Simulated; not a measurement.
# NiO2 (R-3m): notebook

One crystal, NiO2, is run at these levels: LDA, r2SCAN; tasks: band structure, single point, equation of state.

Program: an electronic-structure code. These are calculated values, not measurements. Logs are shortened: lines on timing, memory, paths and dates and some standing lists are left out, and cuts for length are marked.

**1. Starting point**

Symmetry: R-3m, No. 166, trigonal system. Conventional cell: a = 2.804 Å, b = 2.804 Å, c = 20.923 Å, α = 90.00°, β = 90.00°, γ = 120.00°. Ni (site symmetry -3m) has 6 O at 1.88 Å as nearest neighbours. O (site symmetry 3m) is surrounded by 3 Ni at 1.88 Å.

The cell comes from a database or a generator and needn't be the stable form of this composition.

**2. Band structure, LDA, collinear spin, ferromagnetic start**

Input file input.yaml:

```yaml
crystal:
  lattice:
    - [1.4021288975, 0.8095194964, 6.9742947559]
    - [-1.4021288975, 0.8095194964, 6.9742947559]
    - [0.0, -1.6190389928, 6.9742947559]
  atoms:
    - { symbol: Ni, position: [0.0, 0.0, 0.0], spin: 1.0 }
    - { symbol: O, position: [0.378789, 0.378789, 0.378789] }
    - { symbol: O, position: [0.621211, 0.621211, 0.621211] }
hamiltonian:
  xc: lda
  pseudopotentials: { kind: paw }
magnetization:
  spin_polarized: true
kpoints:
  mp_grid: { grid: [11, 11, 11] }
  band_path:
    path:
      - [[0.0, 0.0, 0.0], [0.5, 0.0, 0.0], [0.5, 0.175648454, -0.175648454]]
      - [[0.824351546, 0.5, 0.175648454], [0.5, 0.5, 0.5], [0.0, 0.0, 0.0], [0.337824227, 0.0, -0.337824227]]
      - [[0.662175773, 0.337824227, 0.0], [0.5, 0.5, 0.0], [0.662175773, 0.662175773, 0.175648454], [0.5, 0.5, 0.5]]
      - [[0.5, 0.0, 0.0], [0.824351546, 0.337824227, 0.337824227]]
    npoints: 14
scf:
  occupations: { method: fermi_dirac, width: 0.05 }
  n_extra_bands: 7
output:
  forces: true
  stress: true
  eigenvalues: true
  fatbands: true
```

Potentials or basis: built-in PAW.

Run with:

```
$ dft run input.yaml --threads 2 --pin off --max-ram 5632MiB --backend cpu --events-out ev --progress --plain --runs-dir out
```

Output:

```text
Warning: RAYON_NUM_THREADS=2 ignored (pool sized by the plan → 2); use --threads N
basis.fft_grid_basis auto: the FFT boxes are laid along the combinations [[1, 0, -1], [0, 1, -1], [0, 0, 1]] of the cell's own vectors, 2.804, 2.804 and 7.160 Å long. The dense box has 20×20×48 points. Along the cell's own vectors, as sized, it would have 48×48×48, 5.76 times as many. Of the 12 symmetry operations that the crystal satisfies within crystal.symmetry.tolerance (time reversal apart; of a slab, those that keep its plane) the dense box along the cell's own vectors carries 12, and the one as laid loses 8 of those. basis.fft_grid_basis: typed keeps the cell's own vectors: state it where this run's energies or levels are differenced outside the engine with another run's, or held beside a run that keeps those vectors.
scf.n_extra_bands = 7 over 15 filled bands (N_el = 30.0): the run solves 22 bands
Engine: dft, x86_64-unknown-linux-gnu
Pseudopotentials: kind: paw
Pseudopotential: Ni, paw, valence charge 18, recommended cutoff 420 eV (normal), Ni.paw
Pseudopotential: O, paw, valence charge 6, recommended cutoff 420 eV (normal), O.paw
Functional definition: SPW92
  exchange = slater_x
  correlation = pw_c
Crystal: 3 atoms, lattice volume = 47.497 Å³
Basis set: ecut = 420 eV, 941 PW (Γ), FFT grids on a1−a3, a2−a3, a3
Bands: 22, of which v1, the nominal top of the filled ones, is band 15 counted from 1 (14 counted from 0)
Symmetry: 12 space group operations
Space group: R-3m (ITA 166), of the structure as read, at distance tolerance 3.6e-5 Å
Magnetic group: BNS 166.97 (UNI 1327), of the structure as read, at distance tolerance 3.6e-5 Å
k-points: 146 of 1331
Non-local potential: Ni, projectors of the file, l = 0: 3, l = 1: 2, l = 2: 3, l = 3: 1
Non-local potential: O, projectors of the file, l = 0: 2, l = 1: 2, l = 2: 1
PAW form: soft (Blöchl's): semilocal exchange-correlation on the pseudo side does not see the compensation charge
PAW frozen core: Ni, regenerated for the run's functional, and the local potential with it (the file was generated under x = pbe(κ = 0.804, μ = 0.2195149727645171), c = pbe(β = 0.06672455060314922))
PAW frozen core: O, regenerated for the run's functional, and the local potential with it (the file was generated under x = pbe(κ = 0.804, μ = 0.2195149727645171), c = pbe(β = 0.06672455060314922))
PAW one-centre angular grid: Ni, 590 points (default); XC on 64 Gauss nodes
PAW one-centre angular grid: O, 110 points (default); XC on 64 Gauss nodes
Initial density: superposition of atomic densities (chi_scale 0.1, normalization cell, long waves kept (reshape's long-wave potential 0.55 eV rms))
Starting moments: Σ|m| = 1 μB on 1 of 3 sites
Initial wavefunctions: pseudopotential atomic-orbital guess
Functional: x = slater, c = lda
SCF iter   1: F=—  HF=-6880.199293 eV  |F-HF|=—  |Δ(HF+E_count)|=         —  Δρ=1.32e-1 (↑4.35e-2 ↓1.32e-1)  dr2=8.58e0  dr2_m=1.86e0  M=0.000 μB ∫|m|=0.085 μB  β_m=0.30  ethr=3.10e-3  ⟨swp⟩=6.3  Hψ=31725  notcnv=0  defer=14
Mixer restart at iter 1: flushing history
preconditioner: auto → none  [insulator: Δε(μ)=1.272 eV  Ē_g=15.858 eV  σ=0.050 eV  W_gap=1.00  n_scr=4 (ndim 8)  ℏωp=25.3 eV  f_vac=0.405  D(μ)=0.00/eV (n_scr^D=0)  ε∞_Penn≈3.5]
SCF iter   2: F=—  HF=-6881.985066 eV  |F-HF|=—  |Δ(HF+E_count)|=    1.79e0  Δρ=1.04e-1 (↑1.04e-1 ↓4.06e-2)  dr2=3.67e0  dr2_m=9.58e-1  M=0.000 μB ∫|m|=0.061 μB  β_m=0.27  ethr=3.10e-3  ⟨swp⟩=3.9  Hψ=17647  notcnv=0  defer=417
SCF iter   3: F=—  HF=-6880.597708 eV  |F-HF|=—  |Δ(HF+E_count)|=    1.39e0  Δρ=5.25e-2 (↑3.64e-2 ↓5.25e-2)  dr2=4.63e-1  dr2_m=6.50e-1  M=0.000 μB ∫|m|=0.058 μB  β_m=0.35  ethr=3.10e-3  ⟨swp⟩=3.4  Hψ=14829  notcnv=0  defer=327
SCF iter   4: F=—  HF=-6880.821615 eV  |F-HF|=—  |Δ(HF+E_count)|=   2.24e-1  Δρ=1.83e-2 (↑1.31e-2 ↓1.83e-2)  dr2=4.70e-2  dr2_m=8.99e-2  M=0.000 μB ∫|m|=0.028 μB  β_m=0.43  ethr=1.54e-3  ⟨swp⟩=2.1  Hψ=10383  notcnv=0  defer=364
SCF iter   5: F=—  HF=-6880.887592 eV  |F-HF|=—  |Δ(HF+E_count)|=   6.60e-2  Δρ=2.95e-3 (↑1.87e-3 ↓2.95e-3)  dr2=1.23e-3  dr2_m=2.31e-3  M=0.000 μB ∫|m|=0.010 μB  β_m=0.71  ethr=1.57e-4  ⟨swp⟩=2.6  Hψ=11609  notcnv=0  defer=381
SCF iter   6: F=—  HF=-6880.892898 eV  |F-HF|=—  |Δ(HF+E_count)|=   5.31e-3  Δρ=9.61e-4 (↑5.22e-4 ↓9.61e-4)  dr2=8.06e-4  dr2_m=2.18e-5  M=-0.000 μB ∫|m|=0.002 μB  β_m=0.76  ethr=4.10e-6  ⟨swp⟩=2.3  Hψ=11988  notcnv=0  defer=379
SCF iter   7: F=—  HF=-6880.892927 eV  |F-HF|=—  |Δ(HF+E_count)|=   2.98e-5  Δρ=3.60e-4 (↑2.71e-4 ↓3.60e-4)  dr2=1.24e-4  dr2_m=1.47e-6  M=-0.000 μB ∫|m|=0.001 μB  β_m=0.81  ethr=2.69e-6  ⟨swp⟩=1.0  Hψ=6441  notcnv=0  defer=378
SCF iter   8: F=—  HF=-6880.892911 eV  |F-HF|=—  |Δ(HF+E_count)|=   1.67e-5  Δρ=8.14e-5 (↑8.14e-5 ↓7.32e-5)  dr2=6.12e-6  dr2_m=1.10e-7  M=-0.000 μB ∫|m|=0.000 μB  β_m=0.67  ethr=4.14e-7  ⟨swp⟩=2.5  Hψ=9439  notcnv=0  defer=378
SCF iter   9: F=—  HF=-6880.892909 eV  |F-HF|=—  |Δ(HF+E_count)|=   2.13e-6  Δρ=2.66e-5 (↑2.66e-5 ↓1.58e-5)  dr2=6.74e-7  dr2_m=3.12e-8  M=-0.000 μB ∫|m|=0.000 μB  β_m=0.79  ethr=2.04e-8  ⟨swp⟩=2.0  Hψ=9006  notcnv=0  defer=378
SCF iter  10: F=—  HF=-6880.892909 eV  |F-HF|=—  |Δ(HF+E_count)|=   1.04e-7  Δρ=9.50e-6 (↑9.50e-6 ↓4.48e-6)  dr2=5.87e-8  dr2_m=4.52e-9  M=-0.000 μB ∫|m|=0.000 μB  β_m=0.75  ethr=2.25e-9  ⟨swp⟩=2.5  Hψ=8665  notcnv=0  defer=378
SCF iter  11: F=—  HF=-6880.892909 eV  |F-HF|=—  |Δ(HF+E_count)|=   5.55e-9  Δρ=5.29e-6 (↑4.00e-6 ↓5.29e-6)  dr2=2.64e-8  dr2_m=2.92e-10  M=-0.000 μB ∫|m|=0.000 μB  β_m=0.61  ethr=1.96e-10  ⟨swp⟩=2.1  Hψ=10577  notcnv=0  defer=378
SCF iter  12: F=—  HF=-6880.892909 eV  |F-HF|=—  |Δ(HF+E_count)|=   4.73e-9  Δρ=1.42e-6 (↑9.24e-7 ↓1.42e-6)  dr2=1.51e-9  dr2_m=4.60e-11  M=-0.000 μB ∫|m|=0.000 μB  β_m=0.80  ethr=8.78e-11  ⟨swp⟩=9.7  Hψ=29620  notcnv=0
SCF iter  13: F=-6880.892909 eV  HF=-6880.892909 eV  |F-HF|=2.25e-10  |Δ(HF+E_count)|=  2.14e-10  Δρ=4.76e-7 (↑3.75e-7 ↓4.76e-7)  dr2=2.29e-10  dr2_m=1.91e-12  M=-0.000 μB ∫|m|=0.000 μB  ethr=5.03e-12  ⟨swp⟩=2.7  Hψ=12838  notcnv=0
SCF 1 converged in 13 iterations: F = -6880.892909 eV  dr2 = 2.29e-10
WARN: the starting moments were not kept: the SCF closed with an absolute magnetisation of 1.3e-6 μB, where they sum to 1 μB in size (1 site). That is at most 0.1 of that sum. Measured as dr2_m measures the in/out step, that magnetisation stands 1.0e-12 eV from none, at or under the dr2_threshold of 1.0e-7 eV: it is no larger than a step whose dr2_m would equal this threshold. The system may hold no moment; this SCF shows only that its start led to no more than that. To try another start: raise the starting moments (crystal.atoms[].spin, magnetization.per_species, magnetization.initial_magnetization, or on a non-collinear deck that types none of these the spinor_matrix: blocks that start its atoms; where the total moment is fixed, keep their sum and leave initial_magnetization as it is; typed ones take the place of any that the run laid by itself, positive ones on a crystal's lanthanoids without a Hubbard term where scf.initial_density.shell_occupations: [] is typed) or, if the notice of its spin-set hold's release reads "site moments contracting" or "site moments show no strong build", lengthen the hold (scf.mixing.spin_hold: { on: { confirm: 4 } }). Each may lead to a state that holds a moment. A second SCF, from the converged charge density, with the starting moments and any scf.initial_density.shell_occupations laid on it anew, would have followed, and was not run: the deck does not ask for one (magnetization.retry_lost_moments is false, the default). To let it run, set magnetization.retry_lost_moments: true and run the deck again, where that key's refused combinations let it; where memory then withholds it, that run's warning says so.
NSCF: frozen V_eff on 130 k-points
SCF converged after 13 iterations
Magnetization: -0.0000 μB (15.0000 up, 15.0000 down)
Absolute magnetization: 0.0000 μB (∫|ρ↑−ρ↓|, with the PAW one-centre terms)
Spin contamination: 0.0000 ħ² per cell (⟨S²⟩ above its minimum at these occupations)
Per-site moments (μB) at R_I (Å): [(4.5730540369352555e-7, 0.7745569663953489), (-3.2318030970348513e-7, 0.7745569663953489), (-3.2318030968897736e-7, 0.7745569663953493)]
Free energy (F): -6880.892909 eV
Harris-Foulkes:  -6880.892909 eV  (|F-HF|=2.25e-10)
Internal energy: -6880.892907 eV  (E = F + TS)
E sigma→0 (E₀):  -6880.892908 eV
Entropy (-TS):   -0.000001 eV (-0.000 meV/atom)
Fermi energy:    2.229894 eV
--- Per-component energies (eV) ---
  E_band       = -663.692979
  E_kinetic    = 620.984986
  E_local      = -9971.109326  (includes V_loc(G=0)·N_el)
  E_nonlocal   = 728.705350
  E_hartree    = 4414.384066
  E_xc         = -227.539814
  E_vxc        = -293.264033  (∫ρ·V_xc dr)
  E_paw        = -1845.282786  (= ΣΔE_a)
  E_vpaw       = -577.781837  (= ΣTr[D̂ρ^β])
  E_aug_tail   = 0.004772  (compensation charges beyond the density's cutoff)
  E_ewald      = -601.668119
  E_core_change = 0.627963  (= ΣΔE_core)
  E_smearing   = -0.000001  (= −TS)
  E_closure    = 0.000000  (closes the sum)
  Σ components = -6880.892909   (vs F -6880.892909, Δ=0.00e0)
--- Forces (eV/Å), atoms counted from 1 ---
  atom   1  Ni    -0.00000000    -0.00000000     0.00000000
  atom   2  O      0.00000000    -0.00000000    -0.97533784
  atom   3  O      0.00000000     0.00000000     0.97533784
  max |Σ_I F_I| component: 1.11e-16 eV/Å
--- Stress (GPa, compression-positive) ---
       -8.741422       0.000000       0.000000
        0.000000      -8.741422      -0.000000
        0.000000      -0.000000      -6.293143
  P = ⅓ Tr σ = -7.9253 GPa (-79.253 kbar)
--- Band table (eV; the first three rows and the last of 292) ---
  k-point 0 ↑: bands = ["-101.5941", "-62.4555", "-62.4555", "-62.1880", "-17.5279", "-15.1752", "-3.7398", "-3.7398", "-3.6590", "-0.3119", "-0.3119", "0.3492", "0.6647", "0.6647", "1.5282", "3.9315", "3.9315", "8.5826", "11.8101", "12.0911", "15.1126", "21.1295"]
  k-point 1 ↑: bands = ["-101.5937", "-62.4595", "-62.4565", "-62.1874", "-17.4177", "-15.1778", "-3.8074", "-3.6740", "-3.5455", "-0.6827", "-0.5474", "0.4779", "0.5859", "0.8367", "1.5975", "3.6567", "3.8670", "8.8757", "12.0555", "12.3990", "15.3765", "20.3665"]
  k-point 2 ↑: bands = ["-101.5927", "-62.4704", "-62.4591", "-62.1859", "-17.1068", "-15.1901", "-3.9316", "-3.4979", "-3.2388", "-1.6024", "-0.9376", "0.3677", "0.9072", "1.0121", "1.5715", "3.0742", "3.7453", "9.6349", "12.6536", "13.1887", "16.1272", "18.7668"]
  k-point 145 ↓: bands = ["-101.5937", "-62.4595", "-62.4565", "-62.1875", "-17.4175", "-15.1785", "-3.8085", "-3.6739", "-3.5330", "-0.6828", "-0.5474", "0.4542", "0.5633", "0.8365", "1.6150", "3.6545", "3.8670", "9.5992", "10.3531", "13.2672", "15.6620", "20.3813"]
```

Run time: 31 s. Hardware: 2 threads of AMD EPYC 7R43 (Zen 3), shared host; peak memory 0.52 GiB.

Results:

- Free energy: -6880.8929 eV
- Pressure: -7.9 GPa
- Largest force: 0.975 eV/Å
- Band gap on the k mesh: 1.19 eV, indirect (least direct gap 1.46 eV)
- Band gap along the path: 1.19 eV, indirect (least direct gap 1.39 eV)
- Net moment: 0.00 μB per cell
- Absolute moment: 0.00 μB per cell

Forces on the atoms (eV/Å):
```
Ni   0.000  0.000  0.000
O    0.000  0.000 -0.975
O    0.000  0.000  0.975
```

Levels at the corners of the path, in eV from the valence-band top:
Spin up:
| point | band 13 | band 14 | band 15 | band 16 | band 17 | band 18 |
| --- | --- | --- | --- | --- | --- | --- |
| Γ | -0.96 | -0.96 | -0.10 | 2.30 | 2.30 | 6.95 |
| L | -1.54 | -1.49 | -0.88 | 1.68 | 2.19 | 11.95 |
| B1 | -1.60 | -0.63 | -0.56 | 1.54 | 1.55 | 13.94 |
| B | -1.60 | -0.63 | -0.56 | 1.54 | 1.55 | 13.94 |
| Z | -0.96 | -0.96 | -0.08 | 2.30 | 2.30 | 7.79 |
| Γ | -0.96 | -0.96 | -0.10 | 2.30 | 2.30 | 6.95 |
| X | -1.60 | -0.61 | -0.58 | 1.54 | 1.55 | 14.04 |
| Q | -1.60 | -0.61 | -0.58 | 1.54 | 1.55 | 14.04 |
| F | -1.54 | -1.49 | -0.88 | 1.67 | 2.19 | 12.17 |
| P1 | -1.53 | -1.48 | -0.87 | 1.67 | 2.19 | 11.96 |
| Z | -0.96 | -0.96 | -0.08 | 2.30 | 2.30 | 7.79 |
| L | -1.54 | -1.49 | -0.88 | 1.68 | 2.19 | 11.95 |
| P | -1.53 | -1.48 | -0.87 | 1.67 | 2.19 | 11.96 |
Spin down:
```tsv
point	band 13	band 14	band 15	band 16	band 17	band 18
Γ	-0.96	-0.96	-0.10	2.30	2.30	6.95
L	-1.54	-1.49	-0.88	1.68	2.19	11.95
B1	-1.60	-0.63	-0.56	1.54	1.55	13.94
B	-1.60	-0.63	-0.56	1.54	1.55	13.94
Z	-0.96	-0.96	-0.08	2.30	2.30	7.79
Γ	-0.96	-0.96	-0.10	2.30	2.30	6.95
X	-1.60	-0.61	-0.58	1.54	1.55	14.04
Q	-1.60	-0.61	-0.58	1.54	1.55	14.04
F	-1.54	-1.49	-0.88	1.67	2.19	12.17
P1	-1.53	-1.48	-0.87	1.67	2.19	11.96
Z	-0.96	-0.96	-0.08	2.30	2.30	7.79
L	-1.54	-1.49	-0.88	1.68	2.19	11.95
P	-1.53	-1.48	-0.87	1.67	2.19	11.96
```

Caveat: the pressure holds a Pulay correction of +0.8 GPa for the finite cutoff; the PAW data sets come from PBE, with cores solved anew for the run's functional, which leaves a small shift of forces and pressure; the starting moments weren't kept.

**3. Single point, LDA, collinear spin, ferromagnetic start, 14.88 Å³/atom (volume scaled by 0.94)**

Input file input.yaml:

```yaml
crystal:
  lattice:
    - [1.3735059906, 0.7929940534, 6.831922261]
    - [-1.3735059906, 0.7929940534, 6.831922261]
    - [0.0, -1.5859881068, 6.831922261]
  atoms:
    - { symbol: Ni, position: [0.0, 0.0, 0.0], spin: 1.0 }
    - { symbol: O, position: [0.378789, 0.378789, 0.378789] }
    - { symbol: O, position: [0.621211, 0.621211, 0.621211] }
hamiltonian:
  xc: lda
  pseudopotentials: { kind: paw }
magnetization:
  spin_polarized: true
kpoints:
  mp_grid: { grid: [11, 11, 11] }
scf:
  occupations: { method: fermi_dirac, width: 0.05 }
output:
  forces: true
  stress: true
  eigenvalues: true
```

Potentials or basis: built-in PAW.

Run with:

```
$ dft run input.yaml --threads 2 --pin off --max-ram 5632MiB --backend cpu --events-out ev --progress --plain --runs-dir out
```

It took 17 s on 2 threads of AMD EPYC 7R43 (Zen 3), shared host; peak memory 0.5 GiB.

Results (log left out):

```
Free energy            : -6880.9677 eV
Pressure               : 0.0 GPa
Largest force          : 0.122 eV/Å
Band gap on the k mesh : 1.29 eV, indirect (least direct gap 1.59 eV)
Net moment             : 0.00 μB per cell
Absolute moment        : 0.00 μB per cell
```

Caveat: odd divisions of the mesh miss points on the zone boundary, where band edges often lie, so the gap on the mesh can be too wide; the pressure holds a Pulay correction of +0.9 GPa for the finite cutoff; the PAW data sets come from PBE, with cores solved anew for the run's functional, which leaves a small shift of forces and pressure; the starting moments weren't kept.

**4. Single point, LDA, collinear spin, ferromagnetic start, 15.20 Å³/atom (volume scaled by 0.96)**

input.yaml, as its differences from that of step 3:

```diff
@@ -2,5 +2,5 @@
   lattice:
-    - [1.3735059906, 0.7929940534, 6.831922261]
-    - [-1.3735059906, 0.7929940534, 6.831922261]
-    - [0.0, -1.5859881068, 6.831922261]
+    - [1.3831788867, 0.7985787026, 6.8800359748]
+    - [-1.3831788867, 0.7985787026, 6.8800359748]
+    - [0.0, -1.5971574051, 6.8800359748]
   atoms:
@@ -22 +22,5 @@
   eigenvalues: true
+  write_density: true
+  write_potential: true
+  elf: true
+  volumetric_format: npy
```

Run with:

```
$ dft run input.yaml --threads 2 --pin off --max-ram 5632MiB --backend cpu --events-out ev --progress --plain --runs-dir out
```

Run time: 22 s. Hardware: 2 threads of AMD EPYC 7R43 (Zen 3), shared host; peak memory 0.51 GiB.

The run converged. Its results:

```yaml
Free_energy: -6880.9586 eV
Pressure: -3.0 GPa
Largest_force: 0.432 eV/Å
Band_gap_on_the_k_mesh: 1.26 eV, indirect (least direct gap 1.55 eV)
Net_moment: 0.00 μB per cell
Absolute_moment: 0.00 μB per cell
```

Caveat: odd divisions of the mesh miss points on the zone boundary, where band edges often lie, so the gap on the mesh can be too wide; the pressure holds a Pulay correction of +0.8 GPa for the finite cutoff; the PAW data sets come from PBE, with cores solved anew for the run's functional, which leaves a small shift of forces and pressure; the starting moments weren't kept.

**5. Single point, LDA, collinear spin, ferromagnetic start, 15.52 Å³/atom (volume scaled by 0.98)**

input.yaml, as its differences from that of step 4:

```diff
@@ -2,5 +2,5 @@
   lattice:
-    - [1.3831788867, 0.7985787026, 6.8800359748]
-    - [-1.3831788867, 0.7985787026, 6.8800359748]
-    - [0.0, -1.5971574051, 6.8800359748]
+    - [1.3927183529, 0.8040863159, 6.9274859982]
+    - [-1.3927183529, 0.8040863159, 6.9274859982]
+    - [0.0, -1.6081726319, 6.9274859982]
   atoms:
@@ -22,5 +22 @@
   eigenvalues: true
-  write_density: true
-  write_potential: true
-  elf: true
-  volumetric_format: npy
```

Run with:

```
$ dft run input.yaml --threads 2 --pin off --max-ram 5632MiB --backend cpu --events-out ev --progress --plain --runs-dir out
```

It took 18 s on 2 threads of AMD EPYC 7R43 (Zen 3), shared host; peak memory 0.52 GiB.

It converged, with:

```yaml
Free_energy: -6880.9331 eV
Pressure: -5.6 GPa
Largest_force: 0.715 eV/Å
Band_gap_on_the_k_mesh: 1.23 eV, indirect (least direct gap 1.50 eV)
Net_moment: 0.00 μB per cell
Absolute_moment: 0.00 μB per cell
```

Caveat: odd divisions of the mesh miss points on the zone boundary, where band edges often lie, so the gap on the mesh can be too wide; the pressure holds a Pulay correction of +0.8 GPa for the finite cutoff; the PAW data sets come from PBE, with cores solved anew for the run's functional, which leaves a small shift of forces and pressure; the starting moments weren't kept.

**6. Single point, LDA, collinear spin, ferromagnetic start, 15.83 Å³/atom**

input.yaml, as its differences from that of step 5:

```diff
@@ -2,5 +2,5 @@
   lattice:
-    - [1.3927183529, 0.8040863159, 6.9274859982]
-    - [-1.3927183529, 0.8040863159, 6.9274859982]
-    - [0.0, -1.6081726319, 6.9274859982]
+    - [1.4021288975, 0.8095194964, 6.9742947559]
+    - [-1.4021288975, 0.8095194964, 6.9742947559]
+    - [0.0, -1.6190389928, 6.9742947559]
   atoms:
```

Potentials or basis: built-in PAW.

Run with:

```
$ dft run input.yaml --threads 2 --pin off --max-ram 5632MiB --backend cpu --events-out ev --progress --plain --runs-dir out
```

Wall time 19 s (2 threads of AMD EPYC 7R43 (Zen 3), shared host); peak memory 0.53 GiB.

It converged, with:

* Free energy: -6880.8929 eV
* Pressure: -7.9 GPa
* Largest force: 0.975 eV/Å
* Band gap on the k mesh: 1.19 eV, indirect (least direct gap 1.46 eV)
* Net moment: 0.00 μB per cell
* Absolute moment: 0.00 μB per cell

Caveat: odd divisions of the mesh miss points on the zone boundary, where band edges often lie, so the gap on the mesh can be too wide; the pressure holds a Pulay correction of +0.8 GPa for the finite cutoff; the PAW data sets come from PBE, with cores solved anew for the run's functional, which leaves a small shift of forces and pressure; the starting moments weren't kept.

(Continued in part 2 of 2.)
